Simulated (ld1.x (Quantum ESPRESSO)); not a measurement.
# Pseudopotential generation for Mo: PAW, PBE

Do these settings give a usable potential? It is generated, then checked for transferability, scattering, ghosts and hardness.

Program: ld1.x (Quantum ESPRESSO) 7.5. Reference atom: PBE, scalar-relativistic, spherical and spin-unpolarised. All values are calculated.

## (1) Settings

Typed settings, in words:

- element: molybdenum (Mo, Z = 42)
- type: PAW
- frozen core: [Ar] 3d10
- valence charge: 14
- reference configuration: 4s2 4p6 4d5 5s1 5p0
- partial waves: 4s (bound): rcut 1.60, rcutus 1.90 bohr; 5s (bound): rcut 1.60, rcutus 1.90 bohr; 4p (bound): rcut 2.10, rcutus 2.35 bohr; 5p (bound, empty): rcut 2.10, rcutus 2.35 bohr; 4d (bound): rcut 1.30, rcutus 1.70 bohr; 4d channel at 0.1 Ry: rcut 1.30, rcutus 1.70 bohr
- local potential: all-electron potential smoothed inside 2.10 bohr (lloc = -1)
- core correction: Bessel-smoothed model core, default radius (core density twice the valence density)
- augmentation charge: BESSEL, radius 1.15 bohr

The outer shells as boxes (Hund's rule for the drawing; the calculation is spin-unpolarised):

```
[Ar] core
3d [↑↓][↑↓][↑↓][↑↓][↑↓]
4s [↑↓]
4p [↑↓][↑↓][↑↓]
4d [↑ ][↑ ][↑ ][↑ ][↑ ]
5s [↑ ]
5p [  ][  ][  ]
```

## (2) Generating the potential

Contents of Mo.in:

```
 &input
   title='Mo', zed=42., rel=1, dft='PBE', iswitch=3,
   config='[Kr] 4d5 5s1 5p0',
   nld=3, rlderiv=2.55, eminld=-7.0, emaxld=5.0, deld=0.02
 /
 &inputp
   pseudotype=3, lpaw=.true., tm=.true., lloc=-1, rcloc=2.10,
   nlcc=.true., new_core_ps=.true.,
   which_augfun='BESSEL', rmatch_augfun=1.15,
   file_pseudopw='Mo.UPF', file_wfcaegen='ae.wfc', file_wfcncgen='nc.wfc', file_beta='beta', file_chi='chi', file_wfcusgen='us.wfc'
 /
6
4S  1  0   2.00   0.00  1.60  1.90  0.0
5S  2  0   1.00   0.00  1.60  1.90  0.0
4P  2  1   6.00   0.00  2.10  2.35  0.0
5P  3  1   0.00   0.00  2.10  2.35  0.0
4D  3  2   5.00   0.00  1.30  1.70  0.0
4D  3  2   0.00   0.10  1.30  1.70  0.0
 &test
   configts(1)='4s2 4p6 4d5 5s1 5p0'
 /
```

Command:

```
$ ld1.x < Mo.in > Mo.out
```

Output in Mo.out (without the banner and most projector matrices):

```text
     Program LD1 v.7.5
     --------------------------- All-electron run ----------------------------

     Mo
     scalar relativistic calculation

     atomic number is 42.00
     dft =PBE   lsd =0 sic =0 latt =0  beta=0.20 tr2=1.0E-14
     Exchange-correlation= PBE
                           (   1   4   3   4   0   0   0)
     mesh =1229 r(mesh) = 100.71859 a.u. xmin = -7.00 dx = 0.01250
     1 Ry =  13.60569312 eV, c = 137.03599908

     n l     nl                  e(Ry)          e(Ha)          e(eV)
     1 0     1S 1( 2.00)     -1456.9408      -728.4704    -19822.6900
     2 0     2S 1( 2.00)      -205.7692      -102.8846     -2799.6323
     2 1     2P 1( 6.00)      -183.9502       -91.9751     -2502.7696
     3 0     3S 1( 2.00)       -35.0245       -17.5123      -476.5332
     3 1     3P 1( 6.00)       -27.8740       -13.9370      -379.2445
     4 0     4S 1( 2.00)        -4.7294        -2.3647       -64.3466
     4 1     4P 1( 6.00)        -2.8286        -1.4143       -38.4852
     3 2     3D 1(10.00)       -16.2417        -8.1208      -220.9794
     4 2     4D 1( 5.00)        -0.2758        -0.1379        -3.7528
     5 0     5S 1( 1.00)        -0.3003        -0.1502        -4.0863
     5 1     5P 1( 0.00)        -0.0767        -0.0383        -1.0434

     final scf error:  3.0E-18 reached in  30 iterations

     Etot =   -8097.243804 Ry,   -4048.621902 Ha, -110168.614337 eV

     Ekin =    8348.961097 Ry,    4174.480548 Ha,  113593.402581 eV
     Encl =  -19514.479581 Ry,   -9757.239791 Ha, -265508.020635 eV
     Eh   =    3315.195666 Ry,    1657.597833 Ha,   45105.534870 eV
     Exc  =    -246.920985 Ry,    -123.460493 Ha,   -3359.531153 eV

     normalization and overlap integrals

     s(1S/1S) =  1.000000  <r> =   0.0352  <r2> =    0.0017  r(max) =   0.0229
     s(2S/2S) =  1.000000  <r> =   0.1537  <r2> =    0.0279  r(max) =   0.1303
     s(2P/2P) =  1.000000  <r> =   0.1340  <r2> =    0.0219  r(max) =   0.1041
     s(3S/3S) =  1.000000  <r> =   0.4289  <r2> =    0.2107  r(max) =   0.3819
     s(3P/3P) =  1.000000  <r> =   0.4306  <r2> =    0.2158  r(max) =   0.3771
     s(4S/4S) =  1.000000  <r> =   1.1075  <r2> =    1.3914  r(max) =   0.9874
     s(4P/4P) =  1.000000  <r> =   1.2378  <r2> =    1.7597  r(max) =   1.0777
     s(3D/3D) =  1.000000  <r> =   0.4153  <r2> =    0.2074  r(max) =   0.3246
     s(4D/4D) =  1.000000  <r> =   1.9997  <r2> =    5.0758  r(max) =   1.3838
     s(5S/5S) =  1.000000  <r> =   3.5954  <r2> =   14.9208  r(max) =   2.9295
     s(5P/5P) =  1.000000  <r> =   5.3883  <r2> =   34.4647  r(max) =   4.1055

     ------------------------ End of All-electron run ------------------------

     --------------------- Generating PAW atomic setup --------------------

      Generating local potential from pseudized AE potential:
      Matching radius rcloc =   2.1000

      Local pseudo, rcloc= 2.090 Estimated cut-off energy=     5.74 Ry

      Computing core charge for nlcc:

       r > 0.72 : true rho core
      Core charge pseudized with two Bessel functions
      Integrated core pseudo-charge :  15.70
      Wfc-us  4S rcutus= 1.891  Estimated cut-off energy=    15.56 Ry
      Wfc-us  5S rcutus= 1.891  Estimated cut-off energy=    31.65 Ry
      Wfc-us  4P rcutus= 2.369  Estimated cut-off energy=    15.64 Ry
      Wfc-us  5P rcutus= 2.369  Estimated cut-off energy=    29.40 Ry
      Wfc-us  4D rcutus= 1.711  Estimated cut-off energy=    38.60 Ry
      Wfc-us  4D rcutus= 1.711  Estimated cut-off energy=    39.63 Ry

     Required augmentation: BESSEL   radius:    1.150000
     Suggested rho cutoff for augmentation:  73.58 Ry

     Estimated PAW energy = -363.114694 Ryd

     The PAW screened D coefficients
     1.81735     1.69986     0.00000     0.00000     0.00000     0.00000
     1.69986     0.68026     0.00000     0.00000     0.00000     0.00000
     0.00000     0.00000    -1.94073     0.27906     0.00000     0.00000
     0.00000     0.00000     0.27906    -0.10683     0.00000     0.00000
     0.00000     0.00000     0.00000     0.00000    -0.69396    -0.51777
     0.00000     0.00000     0.00000     0.00000    -0.51777    -0.38570

     The PAW descreened D coefficients (US)
    -0.59126    -0.96957     0.00000     0.00000     0.00000     0.00000
    -0.96957    -1.00027     0.00000     0.00000     0.00000     0.00000
     0.00000     0.00000     3.92997    -1.41021     0.00000     0.00000
     0.00000     0.00000    -1.41021    -2.11253     0.00000     0.00000
     0.00000     0.00000     0.00000     0.00000    -0.23625    -0.15376
     0.00000     0.00000     0.00000     0.00000    -0.15376    -0.09709

     ------------------- End of pseudopotential generation -------------------

     [... the all-electron block is printed once more ...]


     Computing logarithmic derivative in   2.53730
     Computing logarithmic derivative in   2.53730
     Computing the partial wave expansion
     R is outside the sphere for l=    0 j= 0.00
     R is outside the sphere for l=    0 j= 0.00
     R is outside the sphere for l=    1 j= 0.00
     R is outside the sphere for l=    1 j= 0.00
     R is outside the sphere for l=    2 j= 0.00
     R is outside the sphere for l=    2 j= 0.00

     ---------------------- Testing the pseudopotential ----------------------

     Mo
     scalar relativistic calculation

     atomic number is 42.00   valence charge is 14.00
     dft = SLA  PW   PBX  PBC   lsd =0 sic =0 latt =0  beta=0.20 tr2=1.0E-14
     mesh =1229 r(mesh) = 100.71859 xmin = -7.00 dx = 0.01250

     n l     nl             e AE (Ry)        e PS (Ry)    De AE-PS (Ry)
     1 0     4S   1( 2.00)       -4.72938       -4.72937       -0.00002
     2 1     4P   1( 6.00)       -2.82861       -2.82860       -0.00001
     3 2     4D   1( 5.00)       -0.27582       -0.27582       -0.00001
     2 0     5S   1( 1.00)       -0.30034       -0.30033       -0.00000
     3 1     5P   1( 0.00)       -0.07669       -0.07669       -0.00000

     eps = 5.7E-15  iter =  7

     Etot =   -8097.243804 Ry,   -4048.621902 Ha, -110168.614337 eV
     Etotps =  -363.114694 Ry,    -181.557347 Ha,   -4940.427089 eV

     Ekin =     191.877583 Ry,      95.938791 Ha,    2610.627506 eV
     Encl =    -420.870370 Ry,    -210.435185 Ha,   -5726.233102 eV
     Ehrt =     112.799161 Ry,      56.399580 Ha,    1534.710766 eV
     Ecxc =    -246.921067 Ry,    -123.460533 Ha,   -3359.532260 eV
     (Ecc =     -60.330760 Ry,     -30.165380 Ha,    -820.841806 eV)

     ---------------------- End of pseudopotential test ----------------------
```

Wall time 3.7 s (1 thread of Neoverse-V1, shared host). This counts the later configuration tests of the new file too.

All-electron and pseudo partial waves u(r) = r·R(r), from the program's wave files:

```csv
r (bohr),5p AE,5p PS,4s AE,4s PS
0.118,0.0449,0.0222,0.3621,0.2654
0.235,-0.0753,0.0846,-0.3651,0.5139
0.353,-0.0948,0.1780,-0.5741,0.7363
0.470,-0.0302,0.2861,-0.1923,0.9178
0.588,0.0541,0.3935,0.3298,1.0537
0.705,0.1210,0.4819,0.7437,1.1376
0.822,0.1601,0.5391,0.9933,1.1707
0.940,0.1719,0.5572,1.0966,1.1565
1.058,0.1610,0.5334,1.0909,1.1013
1.175,0.1341,0.4727,1.0185,1.0154
1.292,0.0967,0.3837,0.9113,0.9087
1.410,0.0530,0.2772,0.7903,0.7908
1.528,0.0066,0.1663,0.6705,0.6721
1.645,-0.0397,0.0626,0.5604,0.5615
1.763,-0.0852,-0.0284,0.4619,0.4621
1.880,-0.1282,-0.1019,0.3777,0.3777
1.998,-0.1688,-0.1597,0.3059,0.3059
2.115,-0.2060,-0.2041,0.2467,0.2467
2.232,-0.2402,-0.2400,0.1980,0.1980
2.350,-0.2715,-0.2715,0.1580,0.1580
2.468,-0.2997,-0.2997,0.1257,0.1257
2.585,-0.3249,-0.3249,0.0998,0.0998
2.702,-0.3472,-0.3472,0.0792,0.0792
2.820,-0.3671,-0.3671,0.0625,0.0625
2.938,-0.3845,-0.3845,0.0493,0.0493
3.055,-0.3995,-0.3995,0.0389,0.0389
```

(Continued in part 2 of 2.)
